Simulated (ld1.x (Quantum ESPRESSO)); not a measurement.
**Th, TM semilocal: a sweep of the radius of the model core**

One potential is built and tested. Then the radius of the model core is changed, to learn what it costs or gains.

Program: ld1.x (Quantum ESPRESSO) 7.5. Reference atom: PBEsol, scalar-relativistic, spherical and spin-unpolarised. All values are calculated.

5 further runs of the same task are left out: 5 set aside as unsound or not needed.

## 1. The atom and the settings

The settings as typed:

```
element                 : thorium (Th, Z = 90)
type                    : norm-conserving Troullier–Martins (semilocal form)
frozen core             : [Xe] 4f14 5d10 6s2
valence charge          : 10
reference configuration : 5f0 6p6 6d2 7s2 7p0
partial waves           : 7s (bound): rc 2.90 bohr; 6p (bound): rc 2.10 bohr; 6d (bound): rc 3.90 bohr; 5f (bound, empty): rc 2.05 bohr
local potential         : the f channel
core correction         : Bessel-smoothed model core inside 1.15 bohr
```

An earlier all-electron run gives the scale for the radii.

All-electron outer shells of the reference configuration (PBEsol, scalar-relativistic, ld1.x):

```json
{"shell": "5d", "level (eV)": "-90.87", "outermost node (bohr)": "0.44", "outermost maximum (bohr)": "0.83"}
{"shell": "6s", "level (eV)": "-45.96", "outermost node (bohr)": "0.81", "outermost maximum (bohr)": "1.40"}
{"shell": "6p", "level (eV)": "-23.35", "outermost node (bohr)": "0.93", "outermost maximum (bohr)": "1.67"}
{"shell": "7s", "level (eV)": "-4.45", "outermost node (bohr)": "1.82", "outermost maximum (bohr)": "3.53"}
{"shell": "5f", "level (eV)": "-3.84", "outermost node (bohr)": "0.46", "outermost maximum (bohr)": "1.15"}
{"shell": "6d", "level (eV)": "-3.10", "outermost node (bohr)": "1.13", "outermost maximum (bohr)": "2.43"}
{"shell": "7p", "level (eV)": "-1.23", "outermost node (bohr)": "2.27", "outermost maximum (bohr)": "4.83"}
```

## 2. The first potential

Th.in reads:

```
 &input
   title='Th', zed=90., rel=1, dft='PBESOL', iswitch=3,
   config='[Rn] 5f0 6d2 7s2 7p0',
   nld=4, rlderiv=4.25, eminld=-4.0, emaxld=5.0, deld=0.02
 /
 &inputp
   pseudotype=1, tm=.true., lloc=3,
   nlcc=.true., new_core_ps=.true., rcore=1.15,
   file_pseudopw='Th.pp', file_wfcaegen='ae.wfc', file_wfcncgen='nc.wfc'
 /
4
7S  1  0   2.00   0.00  2.90  2.90  0.0
6P  2  1   6.00   0.00  2.10  2.10  0.0
6D  3  2   2.00   0.00  3.90  3.90  0.0
5F  4  3   0.00   0.00  2.05  2.05  0.0
 &test
   configts(1)='5f0 6p6 6d2 7s2 7p0'
 /
```

Started as:

```sh
$ ld1.x < Th.in > Th.out
```

What the program wrote to Th.out (without the banner and most projector matrices):

```text
     Program LD1 v.7.5
     --------------------------- All-electron run ----------------------------

     Th
     scalar relativistic calculation

     atomic number is 90.00
     dft =PBESOL   lsd =0 sic =0 latt =0  beta=0.20 tr2=1.0E-14
     Exchange-correlation= PBESOL
                           (   1   4  10   8   0   0   0)
     mesh =1289 r(mesh) =  99.50325 a.u. xmin = -7.00 dx = 0.01250
     1 Ry =  13.60569312 eV, c = 137.03599908

     n l     nl                  e(Ry)          e(Ha)          e(eV)
     1 0     1S 1( 2.00)     -8086.9068     -4043.4534   -110027.9727
     2 0     2S 1( 2.00)     -1499.5987      -749.7993    -20403.0791
     2 1     2P 1( 6.00)     -1254.4342      -627.2171    -17067.4473
     3 0     3S 1( 2.00)      -375.8344      -187.9172     -5113.4872
     3 1     3P 1( 6.00)      -307.4236      -153.7118     -4182.7110
     4 0     4S 1( 2.00)       -94.4668       -47.2334     -1285.2857
     4 1     4P 1( 6.00)       -72.1101       -36.0551      -981.1081
     3 2     3D 1(10.00)      -246.2115      -123.1057     -3349.8781
     5 0     5S 1( 2.00)       -20.8172       -10.4086      -283.2325
     5 1     5P 1( 6.00)       -14.0008        -7.0004      -190.4900
     4 2     4D 1(10.00)       -48.9815       -24.4908      -666.4275
     6 0     6S 1( 2.00)        -3.3777        -1.6888       -45.9557
     5 2     5D 1(10.00)        -6.6788        -3.3394       -90.8691
     4 3     4F 1(14.00)       -24.2129       -12.1065      -329.4336
     6 1     6P 1( 6.00)        -1.7161        -0.8581       -23.3489
     5 3     5F 1( 0.00)        -0.2821        -0.1411        -3.8384
     6 2     6D 1( 2.00)        -0.2280        -0.1140        -3.1025
     7 0     7S 1( 2.00)        -0.3269        -0.1634        -4.4474
     7 1     7P 1( 0.00)        -0.0903        -0.0451        -1.2283

     final scf error:  4.1E-15 reached in  27 iterations

     Etot =  -52882.097885 Ry,  -26441.048942 Ha, -719497.595521 eV

     Ekin =   61710.313334 Ry,   30855.156667 Ha,  839611.585741 eV
     Encl = -133445.651420 Ry,  -66722.825710 Ha,-1815620.581815 eV
     Eh   =   19747.078506 Ry,    9873.539253 Ha,  268672.690233 eV
     Exc  =    -893.838305 Ry,    -446.919153 Ha,  -12161.289681 eV

     normalization and overlap integrals

     s(1S/1S) =  1.000000  <r> =   0.0141  <r2> =    0.0003  r(max) =   0.0084
     s(2S/2S) =  1.000000  <r> =   0.0592  <r2> =    0.0042  r(max) =   0.0498
     s(2P/2P) =  1.000000  <r> =   0.0549  <r2> =    0.0037  r(max) =   0.0423
     s(3S/3S) =  1.000000  <r> =   0.1527  <r2> =    0.0267  r(max) =   0.1405
     s(3P/3P) =  1.000000  <r> =   0.1565  <r2> =    0.0284  r(max) =   0.1441
     s(4S/4S) =  1.000000  <r> =   0.3317  <r2> =    0.1241  r(max) =   0.3167
     s(4P/4P) =  1.000000  <r> =   0.3566  <r2> =    0.1443  r(max) =   0.3371
     s(3D/3D) =  1.000000  <r> =   0.1422  <r2> =    0.0236  r(max) =   0.1165
     s(5S/5S) =  1.000000  <r> =   0.6970  <r2> =    0.5429  r(max) =   0.6621
     s(5P/5P) =  1.000000  <r> =   0.7849  <r2> =    0.6911  r(max) =   0.7318
     s(4D/4D) =  1.000000  <r> =   0.3708  <r2> =    0.1582  r(max) =   0.3371
     s(6S/6S) =  1.000000  <r> =   1.5330  <r2> =    2.6230  r(max) =   1.4017
     s(5D/5D) =  1.000000  <r> =   0.9289  <r2> =    0.9799  r(max) =   0.8292
     s(4F/4F) =  1.000000  <r> =   0.3703  <r2> =    0.1610  r(max) =   0.2975
     s(6P/6P) =  1.000000  <r> =   1.8770  <r2> =    3.9612  r(max) =   1.6698
     s(5F/5F) =  1.000000  <r> =   1.6003  <r2> =    3.2146  r(max) =   1.1476
     s(6D/6D) =  1.000000  <r> =   3.1439  <r2> =   11.6693  r(max) =   2.4295
     s(7S/7S) =  1.000000  <r> =   4.0449  <r2> =   18.4394  r(max) =   3.5349
     s(7P/7P) =  1.000000  <r> =   5.9025  <r2> =   40.0019  r(max) =   4.8317

     ------------------------ End of All-electron run ------------------------

     --------------------- Generating NC pseudopotential ---------------------

      Generating local pot.: lloc=3, matching radius rcloc =   2.0500

      Computing core charge for nlcc:

       r > 1.16 : true rho core
      Core charge pseudized with two Bessel functions
      Integrated core pseudo-charge :  28.22

      Wfc   7S  rcut= 2.931  Using Troullier-Martins method

      Wfc   6P  rcut= 2.117  Using Troullier-Martins method

      Wfc   6D  rcut= 3.858  Using Troullier-Martins method

     ------------------- End of pseudopotential generation -------------------

     [... the all-electron block is printed once more ...]


     Computing logarithmic derivative in   4.23744

       Warning: n=3, l=1 expected 1 nodes, found 0
       Setting wfc to zero for this iteration
       (This warning will only be printed once per wavefunction)

     Computing logarithmic derivative in   4.23744
     Computing the partial wave expansion
     R is outside the sphere for l=    0 j= 0.00
     R is outside the sphere for l=    1 j= 0.00
     R is outside the sphere for l=    2 j= 0.00
       no projector for channel:   3

     ---------------------- Testing the pseudopotential ----------------------

     Th
     scalar relativistic calculation

     atomic number is 90.00   valence charge is 10.00
     dft =PBESOL   lsd =0 sic =0 latt =0  beta=0.20 tr2=1.0E-14
     mesh =1289 r(mesh) =  99.50325 xmin = -7.00 dx = 0.01250

     n l     nl             e AE (Ry)        e PS (Ry)    De AE-PS (Ry)
     4 3     5F   1( 0.00)       -0.28212       -0.28212       -0.00000
     2 1     6P   1( 6.00)       -1.71611       -1.71612        0.00001
     3 2     6D   1( 2.00)       -0.22803       -0.22803        0.00000
     1 0     7S   1( 2.00)       -0.32688       -0.32688       -0.00000
     3 1     7P   1( 0.00)       -0.09028       -0.09028        0.00000

     eps = 4.4E-16  iter =  6

     Etot =  -52882.097885 Ry,  -26441.048942 Ha, -719497.595521 eV
     Etotps =  -117.819080 Ry,     -58.909540 Ha,   -1603.010243 eV

     Ekin =      13.812368 Ry,       6.906184 Ha,     187.926845 eV
     Encl =     -98.728322 Ry,     -49.364161 Ha,   -1343.267245 eV
     Ehrt =      35.966007 Ry,      17.983003 Ha,     489.342452 eV
     Ecxc =     -80.522379 Ry,     -40.261190 Ha,   -1095.562782 eV
     (Ecc =     -71.794715 Ry,     -35.897357 Ha,    -976.816855 eV)
     Epseu=      11.653246 Ry,       5.826623 Ha,     158.550488 eV

     ---------------------- End of pseudopotential test ----------------------
```

Wall time 3.1 s (1 thread, shared host). This counts the later configuration tests of the new file too.

All-electron and pseudo partial waves u(r) = r·R(r), from the program's wave files:

```tsv
r (bohr)	6p AE	6p PS	5f AE	5f PS
0.195	0.1045	0.0155	-0.3619	0.0063
0.390	0.0490	0.0629	-0.1797	0.0835
0.585	-0.4482	0.1456	0.3095	0.3035
0.780	-0.3100	0.2667	0.6487	0.6022
0.975	0.1134	0.4236	0.8030	0.8232
1.170	0.5002	0.5985	0.8358	0.8886
1.365	0.7461	0.7541	0.8036	0.8411
1.560	0.8552	0.8483	0.7408	0.7541
1.755	0.8645	0.8623	0.6662	0.6680
1.950	0.8119	0.8118	0.5901	0.5902
2.145	0.7274	0.7274	0.5180	0.5180
2.340	0.6309	0.6309	0.4523	0.4523
2.535	0.5350	0.5350	0.3939	0.3939
2.730	0.4462	0.4462	0.3429	0.3429
2.925	0.3677	0.3677	0.2986	0.2986
3.120	0.3001	0.3001	0.2603	0.2603
3.315	0.2433	0.2433	0.2273	0.2273
3.510	0.1961	0.1961	0.1989	0.1989
3.705	0.1573	0.1573	0.1742	0.1742
3.900	0.1257	0.1257	0.1529	0.1529
4.095	0.1002	0.1002	0.1343	0.1343
4.290	0.0796	0.0796	0.1182	0.1182
4.485	0.0630	0.0630	0.1040	0.1040
4.680	0.0499	0.0499	0.0917	0.0917
4.875	0.0393	0.0393	0.0809	0.0809
5.070	0.0310	0.0310	0.0713	0.0713
```

(Part 1 of 3 ends here.)
